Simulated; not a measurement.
# Ti2Cl: the cost of one run

Computed with an electronic-structure code (DFT PBE, scalar-relativistic, plane waves, PAW, unless a step's input says otherwise).

**1. Starting point**

It takes space group P4_2/mnm (No. 136, tetragonal). Conventional cell: a = 5.424 Å, b = 5.424 Å, c = 3.707 Å, α = 90.00°, β = 90.00°, γ = 90.00°. Ti (site symmetry m2m) is surrounded by 3 Cl at 2.35 to 2.37 Å. Cl (site symmetry mmm) is surrounded by 6 Ti at 2.35 to 2.37 Å.

Coordinates:

```cif
data_structure
_symmetry_space_group_name_H-M 'P 1'
_symmetry_Int_Tables_number 1
_cell_length_a 5.4241
_cell_length_b 5.4241
_cell_length_c 3.7074
_cell_angle_alpha 90.000
_cell_angle_beta 90.000
_cell_angle_gamma 90.000
_cell_volume 109.07
loop_
_atom_site_label
_atom_site_type_symbol
_atom_site_fract_x
_atom_site_fract_y
_atom_site_fract_z
_atom_site_occupancy
Ti1 Ti 0.30660 0.30660 0.00000 1
Ti2 Ti 0.19340 0.80660 0.50000 1
Ti3 Ti 0.69340 0.69340 0.00000 1
Ti4 Ti 0.80660 0.19340 0.50000 1
Cl1 Cl 0.00000 0.00000 0.00000 1
Cl2 Cl 0.50000 0.50000 0.50000 1
```

The cell is invented: species swapped into a database cell of Te2Ir (P4_2/mnm, No. 136), with Ti on the Te sites and Cl on the Ir sites. Lengths come from tabulated atomic sizes and are only a guess.

**2. Probe: one point on a coarse mesh**

File input.yaml:

```yaml
crystal:
  lattice:
    - [5.42407531, 0.0, 0.0]
    - [0.0, 5.42407531, 0.0]
    - [0.0, 0.0, 3.70743395]
  atoms:
    - { symbol: Ti, position: [0.3066, 0.3066, 0.0], spin: 1.0 }
    - { symbol: Ti, position: [0.1934, 0.8066, 0.5], spin: 1.0 }
    - { symbol: Ti, position: [0.6934, 0.6934, 0.0], spin: 1.0 }
    - { symbol: Ti, position: [0.8066, 0.1934, 0.5], spin: 1.0 }
    - { symbol: Cl, position: [0.0, 0.0, 0.0] }
    - { symbol: Cl, position: [0.5, 0.5, 0.5] }
basis:
  ecutwfc: 420
kpoints:
  mp_grid: { grid: [4, 4, 6] }
hamiltonian:
  xc: pbe
scf:
  occupations: { method: gaussian, width: 0.1 }
  lower_state_search: "off"
output:
  forces: true
  stress: true
  eigenvalues: true
  populations: true
magnetization:
  spin_polarized: true
```

Launch:

```console
$ dft run input.yaml --threads 1 --pin off --max-ram 2560MiB --backend cpu --events-out ev --progress --plain --runs-dir out
```

Q: Estimate wall time and peak memory on 1 thread of Intel Xeon at 2.50GHz (Skylake/Cascade Lake), shared host.

About 53 s, with a peak of 0.48 GiB.
